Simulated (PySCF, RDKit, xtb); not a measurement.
# CHBrSn: from the formula to a structure, part 3 of 3

Task: start from the formula CHBrSn, draw up candidate structures, narrow them down in stages, and characterise the one that lies lowest at 298.15 K.

xtb, the unnamed code and PySCF; isolated molecules.

**14. Density, orbitals and dipole (PBE0/def2-TZVPD)**

The input, geometry.xyz:

```xyz
4
CHBrSn
C     -1.542723     1.479062    -1.314357
Br    -2.113556     1.229122     0.487697
Sn     0.451375     1.351865    -1.581608
H     -2.388081     1.663693    -1.987408
```

The input, input.py:

```python
import pyscf.grad
from pyscf import gto, dft

system = gto.M(
    atom='geometry.xyz',
    verbose=3,
    ecp={'Sn': 'def2-svp'},
    max_memory=3720,
    basis='def2-tzvpd',
)

calc0 = dft.RKS(system)
calc0.xc = 'pbe0'
calc0 = calc0.density_fit(auxbasis='def2-universal-jkfit')
calc0.max_cycle = 100
calc0.grids.level = 3
calc0.conv_tol = 1e-09
calc0.kernel()
if not calc0.converged:
    calc0 = calc0.newton().run(calc0.mo_coeff, calc0.mo_occ)

e_final = calc0.e_tot
print('Final energy', e_final)
grad = calc0.Gradients().kernel()
calc0.analyze()
```

On the command line:

```
$ OMP_NUM_THREADS=2 python input.py
```

The program printed:

```text
<dir> SyntaxWarning: invalid escape sequence '\W'
  S = {(paw_set(r)[0], bool(re.search(r"spin_orbit\W+true|paw_fr", str((r.get("files") or {}).get("input") or "")) or re.search("(?i)spin.orbit\W+(value\W+)?(true|yes)|value\W+spin-orbit", json.dumps(r.get("inputs"), default=str)))) for r in records}
converged SCF energy = -2826.77698736767
Final energy -2826.776987367669
--------------- DFRKS gradients ---------------
         x                y                z
0 C    -0.0008760620    -0.0008153475     0.0053661429
1 Br    -0.0001864379    -0.0000750849     0.0004913602
2 Sn     0.0061605220    -0.0003356709    -0.0011295170
3 H    -0.0051096841     0.0012263060    -0.0047132569
----------------------------------------------
**** MO energy ****
MO #1   energy= -483.25964505148   occ= 2
MO #2   energy= -62.6586660002958  occ= 2
MO #3   energy= -56.4322345047509  occ= 2
MO #4   energy= -56.4290711961723  occ= 2
MO #5   energy= -56.4289349744237  occ= 2
MO #6   energy= -10.2655207470572  occ= 2
MO #7   energy= -8.77719517774248  occ= 2
MO #8   energy= -6.58758796002587  occ= 2
MO #9   energy= -6.57741803025602  occ= 2
MO #10  energy= -6.57703053390047  occ= 2
MO #11  energy= -5.15283850575619  occ= 2
MO #12  energy= -3.49311544552988  occ= 2
MO #13  energy= -3.48278792531133  occ= 2
MO #14  energy= -3.47675843427901  occ= 2
MO #15  energy= -2.67336925765424  occ= 2
MO #16  energy= -2.67042276451208  occ= 2
MO #17  energy= -2.67008226537481  occ= 2
MO #18  energy= -2.66177043866165  occ= 2
MO #19  energy= -2.66176924322752  occ= 2
MO #20  energy= -1.05530106697919  occ= 2
MO #21  energy= -1.05240996969178  occ= 2
MO #22  energy= -1.0483065886183   occ= 2
MO #23  energy= -1.04335194078031  occ= 2
MO #24  energy= -1.03847989572062  occ= 2
MO #25  energy= -0.818647607389323 occ= 2
MO #26  energy= -0.630670640145212 occ= 2
MO #27  energy= -0.476560799971888 occ= 2
MO #28  energy= -0.407778939671587 occ= 2
MO #29  energy= -0.332642300054181 occ= 2
MO #30  energy= -0.319057123073019 occ= 2
MO #31  energy= -0.267705355126371 occ= 2
MO #32  energy= -0.205904594556372 occ= 2
MO #33  energy= -0.109082780732334 occ= 0
MO #34  energy= -0.0660041560393083 occ= 0
MO #35  energy= -0.00556074435749104 occ= 0
MO #36  energy= 0.0116383064834785 occ= 0
MO #37  energy= 0.0257383240697312 occ= 0
MO #38  energy= 0.0427511496620976 occ= 0
MO #39  energy= 0.0535537872450356 occ= 0
MO #40  energy= 0.0578343264337695 occ= 0
MO #41  energy= 0.0655442887807723 occ= 0
MO #42  energy= 0.0677176093382778 occ= 0
MO #43  energy= 0.0833472354207737 occ= 0
MO #44  energy= 0.0929441157736116 occ= 0
MO #45  energy= 0.100684940482841  occ= 0
MO #46  energy= 0.109132753521674  occ= 0
MO #47  energy= 0.127405024981506  occ= 0
MO #48  energy= 0.13022482296274   occ= 0
MO #49  energy= 0.133418232353202  occ= 0
MO #50  energy= 0.156494784855927  occ= 0
MO #51  energy= 0.178472093744421  occ= 0
MO #52  energy= 0.18707989065251   occ= 0
MO #53  energy= 0.190741064022141  occ= 0
MO #54  energy= 0.207770774135216  occ= 0
MO #55  energy= 0.209276488689604  occ= 0
MO #56  energy= 0.227215887198264  occ= 0
MO #57  energy= 0.235207822400355  occ= 0
MO #58  energy= 0.263744018073286  occ= 0
MO #59  energy= 0.267309235086454  occ= 0
MO #60  energy= 0.273740673468325  occ= 0
MO #61  energy= 0.295271352335649  occ= 0
MO #62  energy= 0.303027845289846  occ= 0
MO #63  energy= 0.303489671876917  occ= 0
MO #64  energy= 0.331581320278979  occ= 0
MO #65  energy= 0.343995591356187  occ= 0
MO #66  energy= 0.36290565615813   occ= 0
MO #67  energy= 0.381561169841002  occ= 0
MO #68  energy= 0.404451718746868  occ= 0
MO #69  energy= 0.409191498343041  occ= 0
MO #70  energy= 0.424106696964082  occ= 0
MO #71  energy= 0.430357824893654  occ= 0
MO #72  energy= 0.448455846837871  occ= 0
MO #73  energy= 0.462372414369191  occ= 0
MO #74  energy= 0.496072095054736  occ= 0
MO #75  energy= 0.503809233393161  occ= 0
MO #76  energy= 0.508569900964763  occ= 0
MO #77  energy= 0.530164997045164  occ= 0
MO #78  energy= 0.55040727395168   occ= 0
MO #79  energy= 0.568574873691639  occ= 0
MO #80  energy= 0.617904205675808  occ= 0
MO #81  energy= 0.633369120968078  occ= 0
MO #82  energy= 0.661069242020027  occ= 0
MO #83  energy= 0.706626318449177  occ= 0
MO #84  energy= 0.711312937352931  occ= 0
MO #85  energy= 0.747340595840815  occ= 0
MO #86  energy= 0.755909563767162  occ= 0
MO #87  energy= 0.78092204108762   occ= 0
MO #88  energy= 0.805257314731473  occ= 0
MO #89  energy= 0.833175769132836  occ= 0
MO #90  energy= 0.840775463706043  occ= 0
MO #91  energy= 0.888235633440178  occ= 0
MO #92  energy= 0.92116486953638   occ= 0
MO #93  energy= 0.933600412011068  occ= 0
MO #94  energy= 1.0212456388856    occ= 0
MO #95  energy= 1.03864945001354   occ= 0
MO #96  energy= 1.0891522812076    occ= 0
MO #97  energy= 1.09831636695927   occ= 0
MO #98  energy= 1.15035900366897   occ= 0
MO #99  energy= 1.20522319896582   occ= 0
MO #100 energy= 1.20549825365353   occ= 0
MO #101 energy= 1.27426615588964   occ= 0
MO #102 energy= 1.27592249791268   occ= 0
MO #103 energy= 1.31030037979463   occ= 0
MO #104 energy= 1.38575533030989   occ= 0
MO #105 energy= 1.49104961220395   occ= 0
MO #106 energy= 1.49622788580208   occ= 0
MO #107 energy= 1.51782217841161   occ= 0
MO #108 energy= 1.52912193430104   occ= 0
MO #109 energy= 1.54784111631997   occ= 0
MO #110 energy= 1.56556696282972   occ= 0
MO #111 energy= 1.56985960386017   occ= 0
MO #112 energy= 1.6317360548572    occ= 0
MO #113 energy= 1.63422448270745   occ= 0
MO #114 energy= 1.64480482072353   occ= 0
MO #115 energy= 1.70720933755038   occ= 0
MO #116 energy= 1.76165856622534   occ= 0
MO #117 energy= 1.78293958340415   occ= 0
MO #118 energy= 1.79770681511262   occ= 0
MO #119 energy= 1.85050620360544   occ= 0
MO #120 energy= 1.88216979687521   occ= 0
MO #121 energy= 1.9108086018496    occ= 0
MO #122 energy= 1.97595879686343   occ= 0
MO #123 energy= 2.14319993282966   occ= 0
MO #124 energy= 2.26414205451582   occ= 0
MO #125 energy= 2.27089010309556   occ= 0
MO #126 energy= 2.30130492449106   occ= 0
MO #127 energy= 2.33159236996403   occ= 0
MO #128 energy= 2.35008370236681   occ= 0
MO #129 energy= 2.37697184075067   occ= 0
MO #130 energy= 2.41188546468298   occ= 0
MO #131 energy= 2.45659567694588   occ= 0
MO #132 energy= 2.50859164599463   occ= 0
MO #133 energy= 2.53085060721285   occ= 0
MO #134 energy= 2.79975004247071   occ= 0
MO #135 energy= 2.90024121287194   occ= 0
MO #136 energy= 2.98544000449991   occ= 0
MO #137 energy= 3.0796116812466    occ= 0
MO #138 energy= 3.17368480518256   occ= 0
MO #139 energy= 3.21517450750868   occ= 0
MO #140 energy= 3.23889446788889   occ= 0
MO #141 energy= 3.29756847929611   occ= 0
MO #142 energy= 3.35472290314232   occ= 0
MO #143 energy= 3.44630098773352   occ= 0
MO #144 energy= 3.5176136239439    occ= 0
MO #145 energy= 3.65226849926951   occ= 0
MO #146 energy= 3.87069393245605   occ= 0
MO #147 energy= 4.17190161308381   occ= 0
MO #148 energy= 4.1869112845635    occ= 0
MO #149 energy= 4.24852783281234   occ= 0
MO #150 energy= 4.28847343116154   occ= 0
MO #151 energy= 4.382401943757     occ= 0
MO #152 energy= 4.64221926164485   occ= 0
MO #153 energy= 7.8725708218594    occ= 0
MO #154 energy= 22.1579554932573   occ= 0
MO #155 energy= 36.4139585154396   occ= 0
MO #156 energy= 36.8217904870862   occ= 0
MO #157 energy= 36.8692744260155   occ= 0
MO #158 energy= 37.2803845171702   occ= 0
MO #159 energy= 113.645337076944   occ= 0

WARN: Weak orthogonality for localized orbitals 2.3307964979694855e-08

 ** Mulliken atomic charges  **
charge of    0C =     -1.65167
charge of    1Br =     -0.10459
charge of    2Sn =      1.64419
charge of    3H =      0.11207
Dipole moment(X, Y, Z, Debye):  1.78689,  0.11508, -1.61794
```

Run time: 15 s. Hardware: 2 threads of Intel Xeon Platinum 8488C (Sapphire Rapids), shared host; peak memory 1.4 GiB.

**15. Electronic excitations (TD-PBE0/def2-SVPD)**

An in-house driver calls PySCF's response routines at TD-PBE0/def2-SVPD; it has no typed input.

The program printed:

```text
coarse grid: 23016 points
cycle   1  E = -2822.2552279390  dE = -1.972e+01  |g| = 3.242e+00  |ddm| = 9.625e+00
cycle   2  E = -2746.1946663584  dE =  7.606e+01  |g| = 1.037e+01  |ddm| = 1.608e+01
cycle   3  E = -2825.4610442892  dE = -7.927e+01  |g| = 1.476e+00  |ddm| = 1.266e+01
cycle   4  E = -2825.0672850708  dE =  3.938e-01  |g| = 1.747e+00  |ddm| = 4.278e+00
cycle   5  E = -2826.3153759106  dE = -1.248e+00  |g| = 5.353e-01  |ddm| = 2.652e+00
cycle   6  E = -2826.3681907994  dE = -5.281e-02  |g| = 4.204e-01  |ddm| = 1.045e+00
cycle   7  E = -2826.4181669606  dE = -4.998e-02  |g| = 3.540e-02  |ddm| = 4.762e-01
cycle   8  E = -2826.4186184048  dE = -4.514e-04  |g| = 1.066e-02  |ddm| = 7.300e-02
cycle   9  E = -2826.4186558876  dE = -3.748e-05  |g| = 3.383e-03  |ddm| = 2.304e-02
cycle  10  E = -2826.4186596843  dE = -3.797e-06  |g| = 9.710e-04  |ddm| = 5.552e-03
final grid: 43704 points
cycle  11  E = -2826.4186296148  dE =  1.254e-06  |g| = 2.173e-03  |ddm| = 3.954e-03
cycle  12  E = -2826.4186197949  dE =  9.820e-06  |g| = 5.882e-03  |ddm| = 8.657e-03
cycle  13  E = -2826.4186311935  dE = -1.140e-05  |g| = 1.494e-04  |ddm| = 6.283e-03
cycle  14  E = -2826.4186312011  dE = -7.591e-09  |g| = 2.740e-05  |ddm| = 2.744e-04
cycle  15  E = -2826.4186312013  dE = -2.128e-10  |g| = 1.071e-05  |ddm| = 4.045e-05
converged SCF energy = -2826.4186312013

Static polarisability (au): isotropic 83.971, principal 63.460 66.338 122.116

Singlet excitations
state   eV       nm        f      main configurations
  1   1.2707    975.7   0.00038   H->L 1.00
  2   3.1599    392.4   0.01338   H-1->L 0.87, H->L+1 0.12
  3   3.6276    341.8   0.16948   H->L+1 0.81, H-1->L 0.12
  4   4.1995    295.2   0.02352   H->L+2 0.58, H-1->L+1 0.39
  5   4.2291    293.2   0.00341   H-1->L+1 0.59, H->L+2 0.39
  6   4.6703    265.5   0.04652   H-2->L 0.96
  7   4.9147    252.3   0.00002   H-3->L 0.98
  8   5.1916    238.8   0.05423   H->L+3 0.92

Triplet excitations (Tamm-Dancoff, eV): 0.9276 1.4818 2.4007
```

Run time: 5.7 s. Hardware: 2 threads of Intel Xeon Platinum 8488C (Sapphire Rapids), shared host; peak memory 0.37 GiB.

The roots found:

| excited state | energy (eV) | strength |
| --- | --- | --- |
| 1 | 1.271 | 0.0004 |
| 2 | 3.160 | 0.0134 |
| 3 | 3.628 | 0.1695 |
| 4 | 4.199 | 0.0235 |
| 5 | 4.229 | 0.0034 |
| 6 | 4.670 | 0.0465 |
| 7 | 4.915 | 0.0000 |
| 8 | 5.192 | 0.0542 |

**16. The cation at the same geometry (PBE0/def2-TZVPD)**

The input, calc.py:

```python
from pyscf import gto, dft

mol = gto.M(
    atom=[
    ('C', (-1.542723, 1.479062, -1.314357)),
    ('Br', (-2.113556, 1.229122, 0.487697)),
    ('Sn', (0.451375, 1.351865, -1.581608)),
    ('H', (-2.388081, 1.663693, -1.987408)),
],
    basis='def2-tzvpd',
    max_memory=3720,
    verbose=3,
    ecp={'Sn': 'def2-svp'},
    spin=1,
    charge=1,
)

mf = dft.UKS(mol, xc='pbe0')
mf = mf.density_fit(auxbasis='def2-universal-jkfit')
mf.max_cycle = 100
mf.grids.level = 3
mf.conv_tol = 1e-09
mf.kernel()
if not mf.converged:
    mf = mf.newton().run(mf.mo_coeff, mf.mo_occ)
for _ in range(3):
    mo, _, stable, _ = mf.stability(return_status=True)
    if stable:
        break
    mf.kernel(mf.make_rdm1(mo, mf.mo_occ))

e_final = mf.e_tot
print('E = %.10f Eh' % e_final)
```

On the command line:

```
$ OMP_NUM_THREADS=2 python calc.py
```

The program printed:

```text
<dir> SyntaxWarning: invalid escape sequence '\W'
  S = {(paw_set(r)[0], bool(re.search(r"spin_orbit\W+true|paw_fr", str((r.get("files") or {}).get("input") or "")) or re.search("(?i)spin.orbit\W+(value\W+)?(true|yes)|value\W+spin-orbit", json.dumps(r.get("inputs"), default=str)))) for r in records}

WARN: HOMO -0.554282921990743 >= LUMO -0.554282921990743

converged SCF energy = -2826.504811045  <S^2> = 0.75617639  2S+1 = 2.0061669
<class 'pyscf.df.df_jk.DFUKS'> wavefunction is stable in the internal stability analysis
E = -2826.5048110450 Eh
```

It took 95 s on 2 threads of Intel Xeon Platinum 8488C (Sapphire Rapids), shared host; peak memory 0.66 GiB.

**17. The anion at the same geometry (PBE0/def2-TZVPD)**

The input, run.py:

```python
from pyscf import gto, dft

mol = gto.Mole()
mol.atom = [
    ('C', (-1.542723, 1.479062, -1.314357)),
    ('Br', (-2.113556, 1.229122, 0.487697)),
    ('Sn', (0.451375, 1.351865, -1.581608)),
    ('H', (-2.388081, 1.663693, -1.987408)),
]
mol.charge = -1
mol.basis = 'def2-tzvpd'
mol.verbose = 3
mol.ecp = {'Sn': 'def2-svp'}
mol.spin = 1
mol.max_memory = 3720
mol.build()

myscf = dft.UKS(mol)
myscf.xc = 'pbe0'
myscf = myscf.density_fit(auxbasis='def2-universal-jkfit')
myscf.max_cycle = 100
myscf.grids.level = 3
myscf.conv_tol = 1e-09
myscf.kernel()
if not myscf.converged:
    myscf = myscf.newton().run(myscf.mo_coeff, myscf.mo_occ)
for _ in range(3):
    mo, _, stable, _ = myscf.stability(return_status=True)
    if stable:
        break
    myscf.kernel(myscf.make_rdm1(mo, myscf.mo_occ))

e_tot = myscf.e_tot
print('Final energy', e_tot)
```

On the command line:

```
$ OMP_NUM_THREADS=2 python run.py
```

The program printed:

```text
<dir> SyntaxWarning: invalid escape sequence '\W'
  S = {(paw_set(r)[0], bool(re.search(r"spin_orbit\W+true|paw_fr", str((r.get("files") or {}).get("input") or "")) or re.search("(?i)spin.orbit\W+(value\W+)?(true|yes)|value\W+spin-orbit", json.dumps(r.get("inputs"), default=str)))) for r in records}

WARN: HOMO -0.514160365375228 >= LUMO -0.514160365375228

converged SCF energy = -2826.82596320235  <S^2> = 0.80723337  2S+1 = 2.0564371
<class 'pyscf.df.df_jk.DFUKS'> wavefunction is stable in the internal stability analysis
Final energy -2826.8259632023537
```

Wall time 83 s (2 threads of Intel Xeon Platinum 8488C (Sapphire Rapids), shared host); peak memory 0.66 GiB.

**18. The triplet at the same geometry (PBE0/def2-TZVPD)**

The input, job.py:

```python
from pyscf import gto, dft

system = gto.M(
    atom=[
    ('C', (-1.542723, 1.479062, -1.314357)),
    ('Br', (-2.113556, 1.229122, 0.487697)),
    ('Sn', (0.451375, 1.351865, -1.581608)),
    ('H', (-2.388081, 1.663693, -1.987408)),
],
    basis='def2-tzvpd',
    charge=0,
    verbose=3,
    max_memory=3720,
    spin=2,
    ecp={'Sn': 'def2-svp'},
)

mf = dft.UKS(system, xc='pbe0')
mf = mf.density_fit(auxbasis='def2-universal-jkfit')
mf.max_cycle = 100
mf.conv_tol = 1e-09
mf.grids.level = 3
mf.kernel()
if not mf.converged:
    mf = mf.newton().run(mf.mo_coeff, mf.mo_occ)
for _ in range(3):
    mo, _, stable, _ = mf.stability(return_status=True)
    if stable:
        break
    mf.kernel(mf.make_rdm1(mo, mf.mo_occ))

e_final = mf.e_tot
print('E = %.10f Eh' % e_final)
```

On the command line:

```
$ OMP_NUM_THREADS=2 python job.py
```

The program printed:

```text
<dir> SyntaxWarning: invalid escape sequence '\W'
  S = {(paw_set(r)[0], bool(re.search(r"spin_orbit\W+true|paw_fr", str((r.get("files") or {}).get("input") or "")) or re.search("(?i)spin.orbit\W+(value\W+)?(true|yes)|value\W+spin-orbit", json.dumps(r.get("inputs"), default=str)))) for r in records}

WARN: HOMO -0.514160365375228 >= LUMO -0.554282921990743

WARN: HOMO -0.148751846764215 >= LUMO -0.155926993536024

WARN: HOMO -0.136816208411488 >= LUMO -0.229846026151287

converged SCF energy = -2826.74882122843  <S^2> = 2.0096778  2S+1 = 3.0064449
<class 'pyscf.df.df_jk.DFUKS'> wavefunction is stable in the internal stability analysis
E = -2826.7488212284 Eh
```

Run time: 77 s. Hardware: 2 threads of Intel Xeon Platinum 8488C (Sapphire Rapids), shared host; peak memory 0.66 GiB.

**19. Stability of the closed-shell solution (PBE0/def2-SVP)**

The input, run.py:

```python
from pyscf import gto, dft

system = gto.M(
    atom=[
    ('C', (-1.542723, 1.479062, -1.314357)),
    ('Br', (-2.113556, 1.229122, 0.487697)),
    ('Sn', (0.451375, 1.351865, -1.581608)),
    ('H', (-2.388081, 1.663693, -1.987408)),
],
    max_memory=3720,
    charge=0,
    ecp={'Sn': 'def2-svp'},
    basis='def2-svp',
    verbose=3,
)

myscf = dft.RKS(system, xc='pbe0')
myscf = myscf.density_fit(auxbasis='def2-universal-jkfit')
myscf.grids.level = 3
myscf.max_cycle = 100
myscf.kernel()
if not myscf.converged:
    myscf = myscf.newton().run(myscf.mo_coeff, myscf.mo_occ)

e_tot = myscf.e_tot
print('E = %.10f Eh' % e_tot)
mo_i, mo_e, stable_i, stable_e = myscf.stability(internal=True, external=True, return_status=True)
print('stable: internal', stable_i, 'external', stable_e)
```

On the command line:

```
$ OMP_NUM_THREADS=2 python run.py
```

The program printed:

```text
<dir> SyntaxWarning: invalid escape sequence '\W'
  S = {(paw_set(r)[0], bool(re.search(r"spin_orbit\W+true|paw_fr", str((r.get("files") or {}).get("input") or "")) or re.search("(?i)spin.orbit\W+(value\W+)?(true|yes)|value\W+spin-orbit", json.dumps(r.get("inputs"), default=str)))) for r in records}
converged SCF energy = -2826.4123433837
E = -2826.4123433837 Eh
<class 'pyscf.df.df_jk.DFRKS'> wavefunction is stable in the internal stability analysis
<class 'pyscf.df.df_jk.DFRKS'> wavefunction is stable in the real -> complex stability analysis
<class 'pyscf.df.df_jk.DFRKS'> wavefunction is stable in the RHF/RKS -> UHF/UKS stability analysis
stable: internal True external True
```

It took 23 s on 2 threads of Intel Xeon Platinum 8488C (Sapphire Rapids), shared host; peak memory 0.42 GiB.

**20. Results**

What follows sums up all 3 parts.

| quantity | value |
| --- | --- |
| lowest structure found | Br[CH]=[Sn], singlet |
| next finalist | [Br][CH][Sn] ‡, triplet, 21.6 kcal/mol higher in G |
| share at equilibrium, among the finalists | 100.0 % |
| funnel | 16 starts, 5 minima at GFN2-xTB from these starts (8 with those found later), 6 screening runs, 1 rescued, 3 relaxed, 2 ranked |
| lowest excitation (TD-PBE0/def2-SVPD) | 1.27 eV (f = 0.000) |
| strongest of the states computed, same level | 3.63 eV (f = 0.169) |
| lowest triplet excitation, same level, Tamm-Dancoff | 0.93 eV |

**Reading.** The search ends on `Br[CH]=[Sn]`. Among the finalists first place is clear (21.6 kcal/mol); structures outside the list aren't covered. r2SCAN-D4/def2-SVP, PBE0-D3(BJ)/def2-SVP and MP2/def2-SVP already put its bonding pattern lowest among the structures in one piece; HF/def2-SVP favours the triplet [Br][CH][Sn] ‡. Spin-orbit coupling, which matters for elements this heavy, is left out. The search is not exhaustive (a finite list of starts, one conformer a finalist), so a lower isomer can't be ruled out.

‡ marks the bonded skeleton alone, with all bonds drawn single: no Lewis structure was assigned that passes a check against the bond lengths.
